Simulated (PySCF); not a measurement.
# C₂H₉GaO: NMR shifts at several levels of theory

Aim: compute the NMR shifts of C₂H₉GaO (`C[O+](C)[GaH3-]`) at several levels, and see how far they spread and what each costs.

Programs: PySCF 2.14.0, with density-fitted response routines of our own. Each step states its level of theory. These are calculated values for one molecule in the gas phase, unless marked as measured. Atoms are numbered from 0 throughout.

1 further run of the same task is left out (for a known fault of the program).

**1. The starting structure**

13 atoms, charge 0, multiplicity 1; geometry from: PBE0-D3(BJ)/def2-SVP.

Bonds of the start (Å): C0–O1 1.41, O1–C2 1.41, O1–Ga3 2.14, C0–H4 1.10, C0–H5 1.10, C0–H6 1.10, C2–H7 1.10, C2–H8 1.10, C2–H9 1.10, Ga3–H10 1.58, Ga3–H11 1.58, Ga3–H12 1.58.

**2. NMR shieldings: HF/pcSseg-2**

What the job is given:

```
{"job": {"kind": "nmr", "xc": "HF", "basis": "pcSseg-2", "pop": false}, "charge": 0, "multiplicity": 1}
C      0.341720     2.213852    -0.482895
O      0.450371     0.847218    -0.822013
C     -0.707013     0.088467    -0.538403
Ga     2.333471    -0.100336    -0.461777
H      0.193825     2.340635     0.603638
H     -0.502838     2.670220    -1.024907
H      1.277465     2.700690    -0.783488
H     -0.926803     0.094440     0.543166
H     -1.568365     0.494782    -1.093142
H     -0.511336    -0.940107    -0.865661
H      3.232222     1.040493    -1.081446
H      2.046087    -1.410827    -1.294240
H      2.208418    -0.177419     1.115842
```

With the program's defaults for keys left out, this is: GIAO HF/pcSseg-2 NMR shielding, non-relativistic, gas phase.

Run with:

```
$ OMP_NUM_THREADS=1 python probes_run.py task.json out
```

This one command runs all jobs of the session in turn.

The log of the run:

```text
final grid: 95264 points
cycle   1  E = -2079.0488294988  dE = -4.006e-01  |g| = 7.131e-01  |ddm| = 2.145e+00
cycle   2  E = -2079.1097423756  dE = -6.091e-02  |g| = 4.770e-01  |ddm| = 4.307e-01
cycle   3  E = -2079.1274214395  dE = -1.768e-02  |g| = 8.296e-02  |ddm| = 1.482e-01
cycle   4  E = -2079.1285369066  dE = -1.115e-03  |g| = 2.525e-02  |ddm| = 6.528e-02
cycle   5  E = -2079.1286562639  dE = -1.194e-04  |g| = 4.471e-03  |ddm| = 1.682e-02
cycle   6  E = -2079.1286612089  dE = -4.945e-06  |g| = 1.661e-03  |ddm| = 4.479e-03
cycle   7  E = -2079.1286618485  dE = -6.395e-07  |g| = 3.090e-04  |ddm| = 1.318e-03
cycle   8  E = -2079.1286618906  dE = -4.214e-08  |g| = 6.123e-05  |ddm| = 4.855e-04
cycle   9  E = -2079.1286618929  dE = -2.320e-09  |g| = 1.202e-05  |ddm| = 9.561e-05
cycle  10  E = -2079.1286618930  dE = -8.504e-11  |g| = 2.361e-06  |ddm| = 1.737e-05
converged SCF energy = -2079.1286618930

GIAO shielding tensors (ppm)
atom      isotropic    diamagn.    paramagn.     s11        s22        s33       span
  0 C      133.741     237.295    -103.554    104.335    109.072    187.817     83.483
  1 O      359.872     392.081     -32.209    338.789    361.661    379.167     40.377
  2 C      133.870     241.021    -107.151    104.982    108.848    187.780     82.798
  3 Ga    1633.919    2636.792   -1002.873   1588.411   1641.684   1671.661     83.251
  4 H       28.575      29.899      -1.324     25.086     26.317     34.320      9.234
  5 H       28.665      28.616       0.050     24.873     26.058     35.066     10.193
  6 H       27.862      28.145      -0.283     23.031     26.913     33.640     10.609
  7 H       28.578      31.920      -3.342     25.112     26.328     34.295      9.183
  8 H       28.665      30.493      -1.828     24.864     26.057     35.074     10.210
  9 H       27.901      30.598      -2.697     23.082     26.916     33.706     10.624
 10 H       27.596      29.544      -1.948     21.220     24.668     36.901     15.681
 11 H       27.585      29.561      -1.976     21.256     24.545     36.952     15.696
 12 H       27.618      29.872      -2.254     21.608     24.791     36.455     14.846
```

Run time: 21 s. Hardware: 1 thread of Arm Neoverse V2, shared host; peak memory 1.2 GiB.

The references, computed at this level on geometries of the same kind, shield at (ppm): 1H TMS 31.68, 13C TMS 191.5, 17O H2O 326.3, 71Ga GaH4- 1831. Their shielding less the atom's gives the shift. The references are single molecules in the gas phase, so shifts against H2O, NH3, PH3, H3PO4 or CFCl3 are not on the usual liquid scales and can be off by tens of ppm. Shifts against hydride references such as AlH4− lie on their own scale. Atoms listed in one row are averaged.

| atoms | environment | σ (ppm) | δ (ppm) |
| --- | --- | --- | --- |
| C0, C2 | methyl carbon bonded to O | 133.8 | 57.7 |
| H10, H11, H12 | hydrogen on a Ga bonded to O | 27.60 | 4.08 |
| H4, H5, H6, H7, H8, H9 | hydrogen on a methyl carbon bonded to O | 28.37 | 3.31 |
| O1 | donor oxygen of a Lewis adduct | 359.9 | -33.5 |
| Ga3 | Ga bonded to O, 3 H | 1634 | 197 |

**3. Shielding tensors: LDA/pcSseg-2**

Same as in step 2 but for these lines:

```diff
@@ -1,2 +1,2 @@
-{"job": {"kind": "nmr", "xc": "HF", "basis": "pcSseg-2", "pop": false}, "charge": 0, "multiplicity": 1}
+{"job": {"kind": "nmr", "xc": "LDA", "basis": "pcSseg-2", "pop": false}, "charge": 0, "multiplicity": 1}
 C      0.341720     2.213852    -0.482895
```

Level: GIAO LDA/pcSseg-2 NMR shielding, non-relativistic, gas phase.

The log of the run:

```text
coarse grid: 45208 points
cycle   1  E = -2077.2679267864  dE = -4.435e-01  |g| = 1.608e+00  |ddm| = 2.324e+00
cycle   2  E = -2076.8411886745  dE =  4.267e-01  |g| = 2.651e+00  |ddm| = 1.303e+00
cycle   3  E = -2077.4181371421  dE = -5.769e-01  |g| = 3.541e-01  |ddm| = 1.034e+00
cycle   4  E = -2077.4359407717  dE = -1.780e-02  |g| = 1.882e-01  |ddm| = 2.266e-01
cycle   5  E = -2077.4407207893  dE = -4.780e-03  |g| = 2.760e-02  |ddm| = 8.990e-02
cycle   6  E = -2077.4408757249  dE = -1.549e-04  |g| = 4.151e-03  |ddm| = 2.728e-02
cycle   7  E = -2077.4408792561  dE = -3.531e-06  |g| = 1.757e-03  |ddm| = 4.752e-03
final grid: 95264 points
cycle   8  E = -2077.4408232705  dE =  9.769e-07  |g| = 2.726e-03  |ddm| = 4.482e-03
cycle   9  E = -2077.4408200541  dE =  3.216e-06  |g| = 4.513e-03  |ddm| = 4.798e-03
cycle  10  E = -2077.4408251530  dE = -5.099e-06  |g| = 6.935e-04  |ddm| = 3.009e-03
cycle  11  E = -2077.4408252303  dE = -7.727e-08  |g| = 6.391e-05  |ddm| = 2.864e-04
cycle  12  E = -2077.4408252313  dE = -1.030e-09  |g| = 8.635e-06  |ddm| = 5.378e-05
cycle  13  E = -2077.4408252313  dE = -1.364e-11  |g| = 2.873e-06  |ddm| = 5.367e-06
converged SCF energy = -2077.4408252313

GIAO shielding tensors (ppm)
atom      isotropic    diamagn.    paramagn.     s11        s22        s33       span
  0 C      110.794     242.946    -132.152     71.078     79.124    182.180    111.102
  1 O      325.579     387.966     -62.386    292.214    330.111    354.413     62.199
  2 C      111.025     245.787    -134.762     72.097     78.777    182.200    110.103
  3 Ga    1269.039    2638.012   -1368.974   1109.840   1204.906   1492.370    382.530
  4 H       27.396      29.157      -1.762     23.872     25.624     32.691      8.820
  5 H       27.564      28.637      -1.073     24.078     24.904     33.710      9.631
  6 H       26.688      28.525      -1.837     22.311     25.502     32.250      9.940
  7 H       27.416      30.965      -3.549     23.914     25.662     32.672      8.758
  8 H       27.567      30.284      -2.717     24.049     24.930     33.720      9.671
  9 H       26.717      30.213      -3.496     22.349     25.480     32.322      9.973
 10 H       25.363      28.051      -2.688     18.822     23.095     34.171     15.348
 11 H       25.346      28.069      -2.723     18.864     22.976     34.198     15.333
 12 H       25.359      28.222      -2.862     19.406     23.251     33.421     14.015
```

It took 39 s on 1 thread of Arm Neoverse V2, shared host; peak memory 1.1 GiB.

Key values: δ C0 69.4, O1 8.8, Ga3 392, H10 5.41, H4 3.55 ppm (means over like atoms).

**4. Shielding tensors: PBE/pcSseg-2**

Same as in step 3 but for these lines:

```diff
@@ -1,2 +1,2 @@
-{"job": {"kind": "nmr", "xc": "LDA", "basis": "pcSseg-2", "pop": false}, "charge": 0, "multiplicity": 1}
+{"job": {"kind": "nmr", "xc": "PBE", "basis": "pcSseg-2", "pop": false}, "charge": 0, "multiplicity": 1}
 C      0.341720     2.213852    -0.482895
```

With the program's defaults for keys left out, this is: GIAO PBE/pcSseg-2 NMR shielding, non-relativistic, gas phase.

The log of the run:

```text
coarse grid: 45208 points
cycle   1  E = -2081.1226547125  dE = -4.513e-01  |g| = 1.507e+00  |ddm| = 2.246e+00
cycle   2  E = -2080.7518207356  dE =  3.708e-01  |g| = 2.472e+00  |ddm| = 1.259e+00
cycle   3  E = -2081.2638000856  dE = -5.120e-01  |g| = 3.063e-01  |ddm| = 9.739e-01
cycle   4  E = -2081.2765845919  dE = -1.278e-02  |g| = 1.782e-01  |ddm| = 2.066e-01
cycle   5  E = -2081.2809973034  dE = -4.413e-03  |g| = 2.187e-02  |ddm| = 8.351e-02
cycle   6  E = -2081.2810912444  dE = -9.394e-05  |g| = 3.243e-03  |ddm| = 2.003e-02
cycle   7  E = -2081.2810934896  dE = -2.245e-06  |g| = 1.417e-03  |ddm| = 3.701e-03
final grid: 95264 points
cycle   8  E = -2081.2810469293  dE =  4.951e-07  |g| = 2.129e-03  |ddm| = 4.210e-03
cycle   9  E = -2081.2810451685  dE =  1.761e-06  |g| = 3.454e-03  |ddm| = 3.753e-03
cycle  10  E = -2081.2810480682  dE = -2.900e-06  |g| = 5.256e-04  |ddm| = 2.315e-03
cycle  11  E = -2081.2810481123  dE = -4.412e-08  |g| = 5.422e-05  |ddm| = 2.195e-04
cycle  12  E = -2081.2810481130  dE = -6.789e-10  |g| = 1.089e-05  |ddm| = 4.229e-05
converged SCF energy = -2081.2810481130

GIAO shielding tensors (ppm)
atom      isotropic    diamagn.    paramagn.     s11        s22        s33       span
  0 C      112.172     242.099    -129.927     75.708     81.644    179.164    103.456
  1 O      317.480     386.708     -69.227    285.713    322.092    344.637     58.924
  2 C      112.369     245.025    -132.656     76.560     81.390    179.156    102.596
  3 Ga    1348.566    2638.137   -1289.571   1228.929   1308.402   1508.369    279.440
  4 H       27.882      29.674      -1.792     24.404     26.071     33.169      8.765
  5 H       28.020      28.725      -0.705     24.598     25.394     34.067      9.469
  6 H       27.161      28.437      -1.277     22.839     25.985     32.657      9.818
  7 H       27.898      31.641      -3.743     24.442     26.105     33.147      8.706
  8 H       28.022      30.472      -2.451     24.570     25.418     34.076      9.506
  9 H       27.192      30.695      -3.503     22.879     25.967     32.729      9.850
 10 H       26.175      28.807      -2.631     19.664     23.791     35.072     15.407
 11 H       26.161      28.913      -2.752     19.703     23.674     35.106     15.403
 12 H       26.186      29.150      -2.964     20.193     23.946     34.419     14.226
```

Run time: 47 s. Hardware: 1 thread of Arm Neoverse V2, shared host; peak memory 1.2 GiB.

This run: δ C0 67.1, O1 10.4, Ga3 328, H10 5.00, H4 3.48 ppm (means over like atoms).

**5. Nuclear shieldings: BLYP/pcSseg-2**

Same as in step 4 but for these lines:

```diff
@@ -1,2 +1,2 @@
-{"job": {"kind": "nmr", "xc": "PBE", "basis": "pcSseg-2", "pop": false}, "charge": 0, "multiplicity": 1}
+{"job": {"kind": "nmr", "xc": "BLYP", "basis": "pcSseg-2", "pop": false}, "charge": 0, "multiplicity": 1}
 C      0.341720     2.213852    -0.482895
```

Method: GIAO BLYP/pcSseg-2 NMR shielding, non-relativistic, gas phase.

The log of the run:

```text
coarse grid: 45208 points
cycle   1  E = -2081.6080022836  dE = -4.374e-01  |g| = 1.559e+00  |ddm| = 2.247e+00
cycle   2  E = -2081.1645808226  dE =  4.434e-01  |g| = 2.615e+00  |ddm| = 1.390e+00
cycle   3  E = -2081.7616162110  dE = -5.970e-01  |g| = 3.468e-01  |ddm| = 1.108e+00
cycle   4  E = -2081.7794962178  dE = -1.788e-02  |g| = 1.830e-01  |ddm| = 2.273e-01
cycle   5  E = -2081.7838496763  dE = -4.353e-03  |g| = 2.352e-02  |ddm| = 8.625e-02
cycle   6  E = -2081.7839638893  dE = -1.142e-04  |g| = 3.031e-03  |ddm| = 2.226e-02
cycle   7  E = -2081.7839660374  dE = -2.148e-06  |g| = 1.185e-03  |ddm| = 3.833e-03
final grid: 95264 points
cycle   8  E = -2081.7838994937  dE =  2.362e-07  |g| = 1.744e-03  |ddm| = 4.052e-03
cycle   9  E = -2081.7838984016  dE =  1.092e-06  |g| = 2.919e-03  |ddm| = 3.129e-03
cycle  10  E = -2081.7839002138  dE = -1.812e-06  |g| = 4.171e-04  |ddm| = 1.847e-03
cycle  11  E = -2081.7839002387  dE = -2.486e-08  |g| = 7.398e-05  |ddm| = 1.786e-04
cycle  12  E = -2081.7839002398  dE = -1.126e-09  |g| = 1.476e-05  |ddm| = 5.270e-05
cycle  13  E = -2081.7839002398  dE = -2.683e-11  |g| = 4.157e-06  |ddm| = 7.702e-06
converged SCF energy = -2081.7839002398

GIAO shielding tensors (ppm)
atom      isotropic    diamagn.    paramagn.     s11        s22        s33       span
  0 C      107.744     239.252    -131.509     71.489     77.106    174.636    103.148
  1 O      311.683     387.205     -75.521    280.545    316.189    338.317     57.772
  2 C      107.939     242.704    -134.766     72.339     76.857    174.621    102.282
  3 Ga    1341.436    2637.376   -1295.940   1226.898   1305.952   1491.459    264.561
  4 H       28.061      29.503      -1.442     24.618     26.302     33.262      8.644
  5 H       28.182      28.959      -0.776     24.813     25.634     34.099      9.286
  6 H       27.325      28.801      -1.476     23.107     26.144     32.723      9.616
  7 H       28.076      31.389      -3.313     24.655     26.336     33.237      8.582
  8 H       28.184      30.656      -2.472     24.785     25.658     34.107      9.322
  9 H       27.358      30.633      -3.275     23.150     26.125     32.799      9.650
 10 H       26.441      28.899      -2.458     19.961     24.015     35.346     15.385
 11 H       26.426      28.915      -2.490     19.997     23.899     35.381     15.384
 12 H       26.458      29.062      -2.604     20.485     24.169     34.721     14.236
```

It took 48 s on 1 thread of Arm Neoverse V2, shared host; peak memory 1.2 GiB.

This run: δ C0 67.2, O1 13.5, Ga3 319, H10 4.93, H4 3.51 ppm (means over like atoms).

**6. Nuclear shieldings: BP86/pcSseg-2**

Same as in step 5 but for these lines:

```diff
@@ -1,2 +1,2 @@
-{"job": {"kind": "nmr", "xc": "BLYP", "basis": "pcSseg-2", "pop": false}, "charge": 0, "multiplicity": 1}
+{"job": {"kind": "nmr", "xc": "BP86", "basis": "pcSseg-2", "pop": false}, "charge": 0, "multiplicity": 1}
 C      0.341720     2.213852    -0.482895
```

With the program's defaults for keys left out, this is: GIAO BP86/pcSseg-2 NMR shielding, non-relativistic, gas phase.

The log of the run:

```text
coarse grid: 45208 points
cycle   1  E = -2081.8899510928  dE = -4.465e-01  |g| = 1.505e+00  |ddm| = 2.236e+00
cycle   2  E = -2081.5166849313  dE =  3.733e-01  |g| = 2.479e+00  |ddm| = 1.219e+00
cycle   3  E = -2082.0311877770  dE = -5.145e-01  |g| = 3.046e-01  |ddm| = 9.406e-01
cycle   4  E = -2082.0438472653  dE = -1.266e-02  |g| = 1.770e-01  |ddm| = 2.022e-01
cycle   5  E = -2082.0481774970  dE = -4.330e-03  |g| = 2.188e-02  |ddm| = 8.065e-02
cycle   6  E = -2082.0482689449  dE = -9.145e-05  |g| = 3.343e-03  |ddm| = 1.938e-02
cycle   7  E = -2082.0482711921  dE = -2.247e-06  |g| = 1.433e-03  |ddm| = 3.654e-03
final grid: 95264 points
cycle   8  E = -2082.0482144115  dE =  2.524e-07  |g| = 2.140e-03  |ddm| = 4.078e-03
cycle   9  E = -2082.0482124236  dE =  1.988e-06  |g| = 3.381e-03  |ddm| = 3.623e-03
cycle  10  E = -2082.0482153760  dE = -2.952e-06  |g| = 5.005e-04  |ddm| = 2.233e-03
cycle  11  E = -2082.0482154451  dE = -6.909e-08  |g| = 4.677e-05  |ddm| = 2.077e-04
cycle  12  E = -2082.0482154457  dE = -5.275e-10  |g| = 8.918e-06  |ddm| = 3.815e-05
converged SCF energy = -2082.0482154457

GIAO shielding tensors (ppm)
atom      isotropic    diamagn.    paramagn.     s11        s22        s33       span
  0 C      111.827     242.010    -130.184     75.478     81.576    178.426    102.948
  1 O      317.441     386.900     -69.458    285.930    322.045    344.350     58.420
  2 C      112.027     245.042    -133.015     76.336     81.322    178.423    102.087
  3 Ga    1338.547    2638.075   -1299.528   1218.760   1298.994   1497.887    279.127
  4 H       27.905      29.687      -1.782     24.435     26.084     33.195      8.759
  5 H       28.062      28.799      -0.738     24.663     25.435     34.088      9.426
  6 H       27.214      28.489      -1.276     22.907     26.031     32.703      9.796
  7 H       27.921      31.634      -3.713     24.473     26.118     33.172      8.699
  8 H       28.064      30.537      -2.474     24.635     25.459     34.097      9.462
  9 H       27.244      30.701      -3.457     22.944     26.013     32.775      9.830
 10 H       26.186      28.789      -2.603     19.684     23.794     35.082     15.398
 11 H       26.172      28.861      -2.689     19.722     23.678     35.116     15.394
 12 H       26.188      29.064      -2.876     20.191     23.940     34.433     14.242
```

Wall time 44 s (1 thread of Arm Neoverse V2, shared host); peak memory 1.2 GiB.

Key values: δ C0 67.2, O1 8.6, Ga3 326, H10 5.05, H4 3.50 ppm (means over like atoms).

**7. Nuclear shieldings: OPBE/pcSseg-2**

Same as in step 6 but for these lines:

```diff
@@ -1,2 +1,2 @@
-{"job": {"kind": "nmr", "xc": "BP86", "basis": "pcSseg-2", "pop": false}, "charge": 0, "multiplicity": 1}
+{"job": {"kind": "nmr", "xc": "OPBE", "basis": "pcSseg-2", "pop": false}, "charge": 0, "multiplicity": 1}
 C      0.341720     2.213852    -0.482895
```

With the program's defaults for keys left out, this is: GIAO OPBE/pcSseg-2 NMR shielding, non-relativistic, gas phase.

The log of the run:

```text
coarse grid: 45208 points
cycle   1  E = -2082.1324273708  dE = -5.225e-01  |g| = 1.118e+00  |ddm| = 2.249e+00
cycle   2  E = -2081.9319217755  dE =  2.005e-01  |g| = 1.741e+00  |ddm| = 1.064e+00
cycle   3  E = -2082.2183476648  dE = -2.864e-01  |g| = 2.438e-01  |ddm| = 7.912e-01
cycle   4  E = -2082.2261991780  dE = -7.852e-03  |g| = 1.439e-01  |ddm| = 1.626e-01
cycle   5  E = -2082.2290801770  dE = -2.881e-03  |g| = 1.806e-02  |ddm| = 6.382e-02
cycle   6  E = -2082.2291323442  dE = -5.217e-05  |g| = 3.724e-03  |ddm| = 1.454e-02
cycle   7  E = -2082.2291352954  dE = -2.951e-06  |g| = 1.616e-03  |ddm| = 3.602e-03
final grid: 95264 points
cycle   8  E = -2082.2291294770  dE =  5.298e-07  |g| = 2.461e-03  |ddm| = 5.044e-03
cycle   9  E = -2082.2291275553  dE =  1.922e-06  |g| = 3.858e-03  |ddm| = 4.048e-03
cycle  10  E = -2082.2291308889  dE = -3.334e-06  |g| = 5.553e-04  |ddm| = 2.489e-03
cycle  11  E = -2082.2291309405  dE = -5.154e-08  |g| = 3.765e-05  |ddm| = 2.372e-04
cycle  12  E = -2082.2291309408  dE = -2.947e-10  |g| = 1.855e-05  |ddm| = 3.095e-05
converged SCF energy = -2082.2291309408

GIAO shielding tensors (ppm)
atom      isotropic    diamagn.    paramagn.     s11        s22        s33       span
  0 C      119.881     245.544    -125.663     86.126     90.554    182.964     96.838
  1 O      320.968     385.721     -64.753    290.052    324.812    348.039     57.988
  2 C      120.044     247.680    -127.637     86.778     90.416    182.937     96.159
  3 Ga    1404.127    2640.396   -1236.269   1308.871   1377.639   1525.871    217.000
  4 H       27.994      30.276      -2.282     24.532     26.034     33.418      8.886
  5 H       28.125      28.370      -0.245     24.676     25.426     34.273      9.597
  6 H       27.280      27.671      -0.391     22.852     26.125     32.863     10.010
  7 H       28.008      32.554      -4.546     24.564     26.063     33.397      8.833
  8 H       28.128      30.309      -2.182     24.652     25.448     34.283      9.631
  9 H       27.311      31.059      -3.748     22.892     26.113     32.928     10.036
 10 H       26.455      29.225      -2.771     19.969     24.015     35.380     15.411
 11 H       26.442      29.558      -3.116     20.008     23.899     35.419     15.411
 12 H       26.471      30.063      -3.592     20.447     24.180     34.785     14.338
```

Wall time 45 s (1 thread of Arm Neoverse V2, shared host); peak memory 1.2 GiB.

This run: δ C0 64.5, O1 8.2, Ga3 291, H10 4.74, H4 3.39 ppm (means over like atoms).

**8. Shielding tensors: KT2/pcSseg-2**

Same as in step 7 but for these lines:

```diff
@@ -1,2 +1,2 @@
-{"job": {"kind": "nmr", "xc": "OPBE", "basis": "pcSseg-2", "pop": false}, "charge": 0, "multiplicity": 1}
+{"job": {"kind": "nmr", "xc": "KT2", "basis": "pcSseg-2", "pop": false}, "charge": 0, "multiplicity": 1}
 C      0.341720     2.213852    -0.482895
```

Level: GIAO KT2/pcSseg-2 NMR shielding, non-relativistic, gas phase.

The log of the run:

```text
coarse grid: 45208 points
cycle   1  E = -2092.2860802326  dE = -4.732e-01  |g| = 8.618e-01  |ddm| = 2.168e+00
cycle   2  E = -2092.0531475259  dE =  2.329e-01  |g| = 1.486e+00  |ddm| = 1.088e+00
cycle   3  E = -2092.3586940482  dE = -3.055e-01  |g| = 2.389e-01  |ddm| = 8.645e-01
cycle   4  E = -2092.3685470830  dE = -9.853e-03  |g| = 1.205e-01  |ddm| = 1.581e-01
cycle   5  E = -2092.3700812072  dE = -1.534e-03  |g| = 2.070e-02  |ddm| = 4.740e-02
cycle   6  E = -2092.3701383354  dE = -5.713e-05  |g| = 4.162e-03  |ddm| = 1.438e-02
cycle   7  E = -2092.3701423691  dE = -4.034e-06  |g| = 1.580e-03  |ddm| = 3.808e-03
final grid: 95264 points
cycle   8  E = -2092.3700783634  dE =  4.114e-07  |g| = 2.262e-03  |ddm| = 3.832e-03
cycle   9  E = -2092.3700771435  dE =  1.220e-06  |g| = 3.378e-03  |ddm| = 3.362e-03
cycle  10  E = -2092.3700794934  dE = -2.350e-06  |g| = 3.146e-04  |ddm| = 1.956e-03
cycle  11  E = -2092.3700795054  dE = -1.197e-08  |g| = 3.931e-05  |ddm| = 1.333e-04
cycle  12  E = -2092.3700795057  dE = -3.279e-10  |g| = 1.424e-05  |ddm| = 3.016e-05
converged SCF energy = -2092.3700795057

GIAO shielding tensors (ppm)
atom      isotropic    diamagn.    paramagn.     s11        s22        s33       span
  0 C      115.960     241.012    -125.053     79.564     86.226    182.089    102.525
  1 O      317.568     386.335     -68.767    287.640    321.953    343.111     55.471
  2 C      116.167     244.951    -128.784     80.464     85.949    182.089    101.624
  3 Ga    1393.649    2643.140   -1249.491   1272.648   1349.011   1559.290    286.642
  4 H       27.853      29.697      -1.843     24.390     26.065     33.106      8.716
  5 H       28.011      28.589      -0.578     24.607     25.363     34.062      9.455
  6 H       27.147      28.137      -0.990     22.842     25.957     32.643      9.801
  7 H       27.871      31.627      -3.757     24.429     26.099     33.084      8.655
  8 H       28.013      30.311      -2.298     24.579     25.388     34.072      9.494
  9 H       27.176      30.712      -3.536     22.875     25.939     32.713      9.837
 10 H       26.174      28.835      -2.662     19.771     23.812     34.938     15.167
 11 H       26.160      28.900      -2.741     19.808     23.697     34.973     15.165
 12 H       26.175      29.052      -2.877     20.285     23.960     34.281     13.996
```

Run time: 46 s. Hardware: 1 thread of Arm Neoverse V2, shared host; peak memory 1.2 GiB.

Key values: δ C0 66.2, O1 6.8, Ga3 326, H10 5.01, H4 3.50 ppm (means over like atoms).

(Part 1 of 2 ends here.)
